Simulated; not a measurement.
# Mn2GaCu3: from a guess to a relaxed structure, part 3 of 4

Where does this trial cell of Mn2GaCu3 go when cell and atoms are let free?

DFT PBE, scalar-relativistic, plane waves, PAW.

## 4. Final relaxation

The end of the coarse run is made exact in the group found at a tolerance of 0.06 Å and reduced to its primitive cell.

The input, input.yaml:

```yaml
crystal:
  lattice:
    - [4.1306711171, 0.0, 0.0]
    - [-2.0653355586, 3.5772661221, 0.0]
    - [0.0, 0.0, 9.7436683941]
  atoms:
    - { symbol: Mn, position: [0.0, 0.0, 0.741312529], spin: 4.4 }
    - { symbol: Mn, position: [0.0, 0.0, 0.258687471], spin: 4.4 }
    - { symbol: Ga, position: [0.0, 0.0, 0.0] }
    - { symbol: Cu, position: [0.3333333333, 0.6666666667, 0.5] }
    - { symbol: Cu, position: [0.6666666667, 0.3333333333, 0.5] }
    - { symbol: Cu, position: [0.0, 0.0, 0.5] }
basis:
  ecutwfc: 420
kpoints:
  mp_grid: { grid: [12, 12, 4] }
hamiltonian:
  xc: pbe
scf:
  occupations: { method: gaussian, width: 0.1 }
output:
  forces: true
  stress: true
  eigenvalues: true
  populations: true
magnetization:
  spin_polarized: true
relax:
  adjacent_minimum: "off"
  f_tol: 0.01
  max_steps: 80
  cell: { stress_tol: 0.05 }
```

Launch:

```sh
> dft run input.yaml --threads 1 --pin off --max-ram 2560MiB --backend cpu --events-out ev --progress --plain --runs-dir out
```

Output:

```text
Warning: RAYON_NUM_THREADS=1 ignored (pool sized by the plan → 1); use --threads N
Engine: dft, x86_64-unknown-linux-gnu
Pseudopotentials: kind: paw
Pseudopotential: Mn, paw, valence charge 15, recommended cutoff 420 eV (normal), Mn.paw
Pseudopotential: Ga, paw, valence charge 13, recommended cutoff 420 eV (normal), Ga.paw
Pseudopotential: Cu, paw, valence charge 19, recommended cutoff 420 eV (normal), Cu.paw
Functional definition: PBE
  parameter kappa = 0.804
  parameter beta = 0.06672455060314922
  exchange = pbe_x(kappa = kappa, mu = beta*pi^2/3)
  correlation = pbe_c(beta = beta)
Crystal: 6 atoms, lattice volume = 143.977 Å³
Basis set: ecut = 420 eV, 2781 PW (Γ), exchange–correlation on 60×60×144 points (8 copies of the dense FFT grid, shifted against one another)
Bands: 66, of which v1, the nominal top of the filled ones, is band 50 counted from 1 (49 counted from 0)
Symmetry: 24 space group operations
Space group: P6/mmm (ITA 191), of the structure as read, at distance tolerance 5.2e-5 Å
Magnetic group: BNS 191.233 (UNI 1463), of the structure as read, at distance tolerance 5.2e-5 Å
k-points: 57 of 576
Non-local potential: Mn, projectors of the file, l = 0: 3, l = 1: 2, l = 2: 3, l = 3: 1
Non-local potential: Ga, projectors of the file, l = 0: 2, l = 1: 2, l = 2: 3, l = 3: 1
Non-local potential: Cu, projectors of the file, l = 0: 3, l = 1: 2, l = 2: 3, l = 3: 1
PAW form: soft (Blöchl's): semilocal exchange-correlation on the pseudo side does not see the compensation charge
PAW one-centre angular grid: Mn, 590 points (default); XC on 64 Gauss nodes
PAW one-centre angular grid: Ga, 590 points (default); XC on 64 Gauss nodes
PAW one-centre angular grid: Cu, 590 points (default); XC on 64 Gauss nodes
Initial density: superposition of atomic densities (chi_scale 0.1, normalization cell)
Starting moments: Σ|m| = 8.8 μB on 2 of 6 sites
Initial wavefunctions: pseudopotential atomic-orbital guess
Functional: x = pbe(κ = 0.804, μ = 0.2195149727645171), c = pbe(β = 0.06672455060314922)
SCF iter   1: F=—  HF=-31452.930440 eV  |F-HF|=—  |Δ(HF+E_count)|=         —  Δρ=1.00e-1 (↑8.49e-2 ↓1.00e-1)  dr2=3.72e1  dr2_m=2.22e-1  M=8.981 μB ∫|m|=9.396 μB  β_m=0.30  ethr=3.10e-3  ⟨swp⟩=5.9  Hψ=27156  notcnv=0  defer=29
Mixer restart at iter 1: flushing history
preconditioner: auto → none  [metal: Δε(μ)=0.003 eV  Ē_g=8.027 eV  σ=0.100 eV  W_gap=0.02  n_scr=36 (ndim 8)  ℏωp=24.0 eV  f_vac=0.166  D(μ)=6.60/eV (n_scr^D=50)  sad-step TF]
SCF iter   2: F=—  HF=-31451.834960 eV  |F-HF|=—  |Δ(HF+E_count)|=    1.10e0  Δρ=2.80e-2 (↑2.71e-2 ↓2.80e-2)  dr2=4.79e0  dr2_m=9.06e-2  M=8.987 μB ∫|m|=9.598 μB  β_m=0.27  ethr=3.10e-3  ⟨swp⟩=3.1  Hψ=18016  notcnv=0  defer=709
SCF iter   3: F=—  HF=-31450.772294 eV  |F-HF|=—  |Δ(HF+E_count)|=    1.06e0  Δρ=1.90e-2 (↑1.33e-2 ↓1.90e-2)  dr2=2.42e0  dr2_m=5.90e-2  M=9.092 μB ∫|m|=9.622 μB  β_m=0.31  ethr=3.10e-3  ⟨swp⟩=2.5  Hψ=12533  notcnv=0  defer=702
SCF iter   4: F=—  HF=-31450.883674 eV  |F-HF|=—  |Δ(HF+E_count)|=   1.11e-1  Δρ=1.01e-2 (↑9.70e-3 ↓1.01e-2)  dr2=3.22e0  dr2_m=2.38e-2  M=8.945 μB ∫|m|=9.599 μB  β_m=0.24  ethr=2.42e-3  ⟨swp⟩=2.3  Hψ=9787  notcnv=0  defer=711
SCF iter   5: F=—  HF=-31450.595322 eV  |F-HF|=—  |Δ(HF+E_count)|=   2.88e-1  Δρ=5.41e-3 (↑4.99e-3 ↓5.41e-3)  dr2=4.07e-1  dr2_m=8.10e-3  M=8.949 μB ∫|m|=9.659 μB  β_m=0.37  ethr=2.42e-3  ⟨swp⟩=2.0  Hψ=9358  notcnv=0  defer=691
SCF iter   6: F=—  HF=-31450.592353 eV  |F-HF|=—  |Δ(HF+E_count)|=   2.97e-3  Δρ=2.52e-3 (↑2.52e-3 ↓2.19e-3)  dr2=3.74e-2  dr2_m=1.80e-3  M=8.983 μB ∫|m|=9.738 μB  β_m=0.37  ethr=4.07e-4  ⟨swp⟩=2.1  Hψ=9965  notcnv=0  defer=694
SCF iter   7: F=—  HF=-31450.611580 eV  |F-HF|=—  |Δ(HF+E_count)|=         —  Δρ=3.69e-3 (↑3.31e-3 ↓3.69e-3)  dr2=6.95e-2  dr2_m=3.03e-4  M=8.959 μB ∫|m|=9.776 μB  β_m=0.37  ethr=3.74e-5  ⟨swp⟩=2.0  Hψ=11430  notcnv=0  defer=686
SCF iter   8: F=—  HF=-31450.608983 eV  |F-HF|=—  |Δ(HF+E_count)|=   2.60e-3  Δρ=2.20e-3 (↑2.09e-3 ↓2.20e-3)  dr2=2.49e-2  dr2_m=1.16e-4  M=8.957 μB ∫|m|=9.783 μB  β_m=0.33  ethr=3.74e-5  ⟨swp⟩=2.0  Hψ=8914  notcnv=0  defer=681
SCF iter   9: F=—  HF=-31450.607363 eV  |F-HF|=—  |Δ(HF+E_count)|=   1.62e-3  Δρ=1.26e-3 (↑1.26e-3 ↓1.23e-3)  dr2=1.04e-2  dr2_m=7.39e-5  M=8.954 μB ∫|m|=9.782 μB  β_m=0.30  ethr=2.49e-5  ⟨swp⟩=1.3  Hψ=7683  notcnv=0  defer=681
SCF iter  10: F=—  HF=-31450.606505 eV  |F-HF|=—  |Δ(HF+E_count)|=   8.58e-4  Δρ=8.91e-4 (↑3.73e-4 ↓8.91e-4)  dr2=2.46e-3  dr2_m=1.19e-4  M=8.953 μB ∫|m|=9.785 μB  β_m=0.46  ethr=1.04e-5  ⟨swp⟩=2.0  Hψ=9521  notcnv=0  defer=694
SCF iter  11: F=—  HF=-31450.606627 eV  |F-HF|=—  |Δ(HF+E_count)|=   1.22e-4  Δρ=3.78e-4 (↑9.96e-5 ↓3.78e-4)  dr2=3.04e-4  dr2_m=3.70e-5  M=8.950 μB ∫|m|=9.787 μB  β_m=0.58  ethr=2.46e-6  ⟨swp⟩=1.0  Hψ=7894  notcnv=0  defer=688
SCF iter  12: F=—  HF=-31450.606726 eV  |F-HF|=—  |Δ(HF+E_count)|=   9.89e-5  Δρ=1.05e-4 (↑1.05e-4 ↓8.27e-5)  dr2=2.83e-5  dr2_m=1.61e-6  M=8.949 μB ∫|m|=9.792 μB  β_m=0.56  ethr=3.04e-7  ⟨swp⟩=2.0  Hψ=9965  notcnv=0  defer=688
SCF iter  13: F=—  HF=-31450.606705 eV  |F-HF|=—  |Δ(HF+E_count)|=   2.15e-5  Δρ=6.47e-5 (↑4.72e-5 ↓6.47e-5)  dr2=9.83e-6  dr2_m=3.25e-7  M=8.948 μB ∫|m|=9.792 μB  β_m=0.48  ethr=2.83e-8  ⟨swp⟩=2.0  Hψ=10296  notcnv=0  defer=685
SCF iter  14: F=—  HF=-31450.606704 eV  |F-HF|=—  |Δ(HF+E_count)|=   8.27e-7  Δρ=1.92e-5 (↑1.35e-5 ↓1.92e-5)  dr2=8.20e-7  dr2_m=8.98e-8  M=8.948 μB ∫|m|=9.792 μB  β_m=0.56  ethr=9.83e-9  ⟨swp⟩=2.0  Hψ=9649  notcnv=0  defer=685
SCF iter  15: F=—  HF=-31450.606704 eV  |F-HF|=—  |Δ(HF+E_count)|=   3.13e-7  Δρ=1.02e-5 (↑7.17e-6 ↓1.02e-5)  dr2=1.34e-6  dr2_m=1.64e-8  M=8.948 μB ∫|m|=9.793 μB  β_m=0.42  ethr=8.20e-10  ⟨swp⟩=2.0  Hψ=10313  notcnv=0  defer=685
SCF iter  16: F=—  HF=-31450.606704 eV  |F-HF|=—  |Δ(HF+E_count)|=   5.70e-8  Δρ=2.50e-6 (↑1.74e-6 ↓2.50e-6)  dr2=9.10e-9  dr2_m=4.17e-9  M=8.948 μB ∫|m|=9.793 μB  β_m=0.61  ethr=8.20e-10  ⟨swp⟩=1.1  Hψ=7549  notcnv=0  defer=685
SCF iter  17: F=-31450.606704 eV  HF=-31450.606704 eV  |F-HF|=5.67e-8  |Δ(HF+E_count)|=   3.54e-8  Δρ=3.92e-6 (↑3.31e-6 ↓3.92e-6)  dr2=5.52e-8  dr2_m=8.53e-10  M=8.948 μB ∫|m|=9.793 μB  ethr=9.10e-12  ⟨swp⟩=7.8  Hψ=30849  notcnv=0
SCF 1 converged in 17 iterations: F = -31450.606704 eV  dr2 = 5.52e-8
relax step   1: F+E_penalty+E_count = -31450.60670410 eV  Δ(F+E_penalty+E_count) = +0.000e0 eV  max|allowed force component| = 2.347e-2 eV/Å  Δτ_max = 0.0000 Å  P = -0.237 GPa  Ω = 143.977 Å³  (17 SCF iters, dr2 threshold 1.00e-7 eV, accepted)
[... 17 lines left out ...]
relax step   2: F+E_penalty+E_count = -31450.60732749 eV  Δ(F+E_penalty+E_count) = -6.234e-4 eV  max|allowed force component| = 3.510e-3 eV/Å  Δτ_max = 0.0024 Å  P = -0.110 GPa  Ω = 143.574 Å³  energy of the carried Pulay correction = +1.304e-4 eV  (10 SCF iters, dr2 threshold 1.51e-7 eV, accepted)
[... 15 lines left out ...]
relax step   3: F+E_penalty+E_count = -31450.60756547 eV  Δ(F+E_penalty+E_count) = -2.380e-4 eV  max|allowed force component| = 9.564e-4 eV/Å  Δτ_max = 0.0005 Å  P = +0.002 GPa  Ω = 143.233 Å³  energy of the carried Pulay correction = +2.411e-4 eV  (10 SCF iters, dr2 threshold 4.26e-8 eV, accepted)
[... 15 lines left out ...]
relax step   4: F+E_penalty+E_count = -31450.60732329 eV  Δ(F+E_penalty+E_count) = +2.422e-4 eV  max|allowed force component| = 9.606e-4 eV/Å  Δτ_max = 0.0000 Å  P = +0.003 GPa  Ω = 143.233 Å³  stress off target by 4.92e-3 GPa  SCF on the basis re-selected at this cell (its energy is not comparable with the rows above)  (10 SCF iters)
basis re-selected at this cell: Δ(F+E_penalty+E_count) = +2.422e-4 eV, ΔP = +0.001 GPa vs the last step (what re-selecting the basis moved, of the pressure what is left beyond the Pulay correction that the steps carried, after the strain that the cell walked since its last selection, with what the two solves' SCF thresholds leave and, on support functions, any second-order correction that the steps lacked; it is no measure of the basis error at this ecutwfc). This SCF's stress stands 4.92e-3 GPa from its target on what of the cell is left free (relax.cell.stress_tol is 5.00e-2 GPa) and its largest allowed force component is 9.61e-4 eV/Å (relax.f_tol is 1.00e-2 eV/Å): within both
SCF converged after 10 iterations
Magnetization: 8.9408 μB (54.4704 up, 45.5296 down)
Absolute magnetization: 9.7776 μB (∫|ρ↑−ρ↓|, with the PAW one-centre terms)
Spin contamination: 0.4438 ħ² per cell (⟨S²⟩ above its minimum at these occupations)
Per-site moments (μB) at R_I (Å): [(3.9789037075354963, 0.9694047271375367), (3.9789037075354976, 0.969404727137536), (-0.08898141110883175, 1.0366909074056117), (0.03285795259562539, 0.9820660551654485), (0.03285795259562569, 0.9820660551654485), (0.09975171555177133, 0.969404727137536)]
Free energy (F): -31450.607323 eV
Harris-Foulkes:  -31450.607323 eV  (|F-HF|=1.09e-11)
Internal energy: -31450.586982 eV  (E = F + TS)
E sigma→0 (E₀):  -31450.597153 eV
Entropy (-TS):   -0.020341 eV (-3.390 meV/atom)
Fermi energy:    7.120446 eV
--- Per-component energies (eV) ---
  E_band       = -2424.868140
  E_kinetic    = 1606.137664
  E_local      = -34840.861871  (includes V_loc(G=0)·N_el)
  E_nonlocal   = 2089.068511
  E_hartree    = 15884.245480
  E_xc         = -554.986542
  E_vxc        = -681.459661  (∫ρ·V_xc dr)
  E_paw        = -9580.430596  (= ΣΔE_a)
  E_vpaw       = -2366.244520  (= ΣTr[D̂ρ^β])
  E_aug_tail   = 0.000714  (compensation charges beyond the density's cutoff)
  E_ewald      = -6053.760344
  E_smearing   = -0.020341  (= −TS)
  E_closure    = -0.000000  (closes the sum)
  Σ components = -31450.607323   (vs F -31450.607323, Δ=0.00e0)
--- Forces (eV/Å), atoms counted from 1 ---
  atom   1  Mn     0.00000000     0.00000000     0.00096061
  atom   2  Mn    -0.00000000     0.00000000    -0.00096061
  atom   3  Ga     0.00000000    -0.00000000     0.00000000
  atom   4  Cu    -0.00000000     0.00000000     0.00000000
  atom   5  Cu     0.00000000    -0.00000000     0.00000000
  atom   6  Cu    -0.00000000     0.00000000     0.00000000
  max |Σ_I F_I| component: 5.78e-19 eV/Å
--- Stress (GPa, compression-positive) ---
        0.004922       0.000000      -0.000000
        0.000000       0.004922      -0.000000
       -0.000000      -0.000000       0.000478
  P = ⅓ Tr σ = 0.0034 GPa (0.034 kbar)
--- Band table (eV; the first three rows and the last of 114) ---
  k-point 0 ↑: bands = ["-106.0970", "-105.3965", "-105.3782", "-74.8307", "-74.8306", "-63.5946", "-63.3971", "-63.3971", "-62.8623", "-62.8623", "-62.7715", "-62.7715", "-62.6466", "-62.6296", "-43.6770", "-43.6770", "-43.6769", "-43.6769", "-43.3775", "-43.3759", "-7.5807", "-7.5807", "-7.4926", "-7.4730", "-7.4730", "-0.6412", "0.8249", "2.7710", "2.9509", "3.1308", "3.1308", "3.4231", "3.4231", "3.5489", "3.5489", "3.5528", "3.7924", "3.7924", "3.8227", "4.0210", "4.0210", "4.1441", "4.1441", "4.3553", "4.3553", "4.3685", "4.3685", "4.6156", "4.6156", "5.0598", "5.0952", "5.2597", "5.2597", "6.6690", "8.7932", "11.1189", "11.1189", "12.9497", "12.9497", "13.2660", "13.2660", "14.2227", "14.2696", "14.2696", "14.5510", "14.8262"]
[... 3 lines left out ...]
--- Relaxed structure (3 steps of the walk, 3 accepted, 1 SCFs on fresh bases) ---
  F+E_penalty+E_count = -31450.60732329 eV   max|allowed force component| = 9.606e-4 eV/Å   (the final SCF, on the basis selected at the relaxed cell)
  cell:  # Å, volume = 143.2330 Å³
    - [4.1236080095401135, 2.881813793976788e-11, -3.22543714949402e-33]
    - [-2.061804004795014, 3.5711492914963126, 2.31926182135714e-33]
    - [-7.668022947070699e-33, 3.8340114735353495e-33, 9.726524288694051]
  atoms:
    - { symbol: Mn, position: [5.655836606407248e-35, 5.280988239682694e-36, 0.7416147840724205] }
    - { symbol: Mn, position: [-8.474991678518195e-35, -3.0611038028441347e-35, 0.25838521592757946] }
    - { symbol: Ga, position: [3.234958938619412e-35, 6.402614060792617e-36, 6.434232930362991e-38] }
    - { symbol: Cu, position: [0.3333333333333333, 0.6666666666666667, 0.49999999999999994] }
    - { symbol: Cu, position: [0.6666666666666665, 0.33333333333333337, 0.49999999999999994] }
    - { symbol: Cu, position: [5.9827618885718953e-36, 6.122207605776714e-36, 0.49999999999999994] }
--- Löwdin populations: 6 sites ---
  site symbol       q [e]    m [muB]
     0     Mn     14.3384     4.5774
     1     Mn     14.3384     4.5774
     2     Ga     13.7341    -0.3448
     3     Cu     18.9435     0.0261
     4     Cu     18.9435     0.0261
     5     Cu     18.9514     0.0750
  spilling = 0.007508 (of n_electrons = 100.000000)
```

Wall time 5.7 min (1 thread of Intel Xeon Platinum 8375C at 2.90GHz (Ice Lake), shared host); peak memory 1.1 GiB.

Relaxation path:

| step | energy from step 1 (eV/cell) | largest force component (eV/Å) | pressure (GPa) | volume (Å³) |
| --- | --- | --- | --- | --- |
| 1 | 0.0000 | 0.0235 | -0.24 | 143.98 |
| 2 | -0.0006 | 0.0035 | -0.11 | 143.57 |
| 3 | -0.0009 | 0.0010 | 0.00 | 143.23 |
| 4 | -0.0006 | 0.0010 | 0.00 | 143.23 |

Step 1 is the start. Step 4 repeats the geometry before it on a plane-wave basis chosen anew for that cell, so its energy need not be comparable with the rows above.

|  | before | after | change |
| --- | --- | --- | --- |
| a (Å) | 4.131 | 4.124 | -0.2 % |
| b (Å) | 4.131 | 4.124 | -0.2 % |
| c (Å) | 9.744 | 9.727 | -0.2 % |
| volume (Å³/atom) | 24.00 | 23.87 | -0.5 % |
| shortest distance (Å) | 2.351 | 2.350 | -0.1 % |
| space group (0.01 Å) | P6/mmm | P6/mmm | same |

Forces and stress were held to the start's 24 operations: a distortion of lower symmetry was not tested.

By site:

| atom | moment in the atom's sphere (μB) | Löwdin electrons |
| --- | --- | --- |
| Mn1 | 3.98 | 14.34 |
| Mn2 | 3.98 | 14.34 |
| Ga3 | -0.09 | 13.73 |
| Cu4 | 0.03 | 18.94 |
| Cu5 | 0.03 | 18.94 |
| Cu6 | 0.10 | 18.95 |

The Löwdin counts miss 0.75 of the 100 electrons, which the atomic orbitals do not span, so they are no charges.

[end of part 3 of 4]
